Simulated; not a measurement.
# SiS2: the cost of one run

Computed with an electronic-structure code (DFT PBE, scalar-relativistic, plane waves, PAW, unless a step's input says otherwise).

3 further runs of the same task are left out: 1 that didn't finish, 2 set aside as unsound or not needed. Runs told in other sessions of the task aren't counted.

**1. The starting structure**

It takes space group P4_32_12 (No. 96, tetragonal). Conventional cell: a = 5.083 Å, b = 5.083 Å, c = 7.098 Å, α = 90.00°, β = 90.00°, γ = 90.00°. Around Si (site symmetry 2) lie 4 O at 1.62 to 1.63 Å. Around O (site symmetry 1) lie 2 Si at 1.62 to 1.63 Å.

Coordinates:

```
CELL_PARAMETERS angstrom
5.08327 0.00000 0.00000
0.00000 5.08327 0.00000
0.00000 0.00000 7.09774
ATOMIC_POSITIONS crystal
Si 0.20602 0.20602 0.00000
Si 0.29398 0.70602 0.75000
Si 0.70602 0.29398 0.25000
Si 0.79398 0.79398 0.50000
O 0.59368 0.74113 0.67433
O 0.40632 0.25887 0.17433
O 0.74113 0.59368 0.32567
O 0.24113 0.90632 0.92433
O 0.25887 0.40632 0.82567
O 0.09368 0.75887 0.57567
O 0.90632 0.24113 0.07567
O 0.75887 0.09368 0.42433
```

It goes back to an entry of the Materials Project, which need not be the stable form.

This cell was relaxed beforehand with the same method: volume 15.28 Å³/atom, gap on the mesh 5.51 eV.

**2. The substitution O → S**

The start of SiS2: fractional positions of relaxed SiO2, cell scaled by 1.192, a guess from tabulated radii.

**3. Probe: one point at the start (SiS2)**

Contents of input.yaml:

```yaml
crystal:
  lattice:
    - [6.0583923702, 0.0, 0.0]
    - [0.0, 6.0583923702, 0.0]
    - [0.0, 0.0, 8.4593046512]
  atoms:
    - { symbol: Si, position: [0.2060177856, 0.2060177856, 0.0] }
    - { symbol: Si, position: [0.2939822144, 0.7060177856, 0.75] }
    - { symbol: Si, position: [0.7060177856, 0.2939822144, 0.25] }
    - { symbol: Si, position: [0.7939822144, 0.7939822144, 0.5] }
    - { symbol: S, position: [0.5936790246, 0.7411316555, 0.6743341286] }
    - { symbol: S, position: [0.4063209754, 0.2588683445, 0.1743341286] }
    - { symbol: S, position: [0.7411316555, 0.5936790246, 0.3256658714] }
    - { symbol: S, position: [0.2411316555, 0.9063209754, 0.9243341286] }
    - { symbol: S, position: [0.2588683445, 0.4063209754, 0.8256658714] }
    - { symbol: S, position: [0.0936790246, 0.7588683445, 0.5756658714] }
    - { symbol: S, position: [0.9063209754, 0.2411316555, 0.0756658714] }
    - { symbol: S, position: [0.7588683445, 0.0936790246, 0.4243341286] }
basis:
  ecutwfc: 420
kpoints:
  mp_grid: { grid: [4, 4, 2] }
hamiltonian:
  xc: pbe
scf:
  occupations: { method: gaussian, width: 0.1 }
output:
  forces: true
  stress: true
  eigenvalues: true
```

The run is started by

```console
> dft run input.yaml --threads 2 --pin off --max-ram 5120MiB --backend cpu --events-out ev --progress --plain --runs-dir out
```

What time and memory should one allow on 2 threads of Arm Neoverse V1, shared host?

About 6.8 s, with a peak of 0.52 GiB.
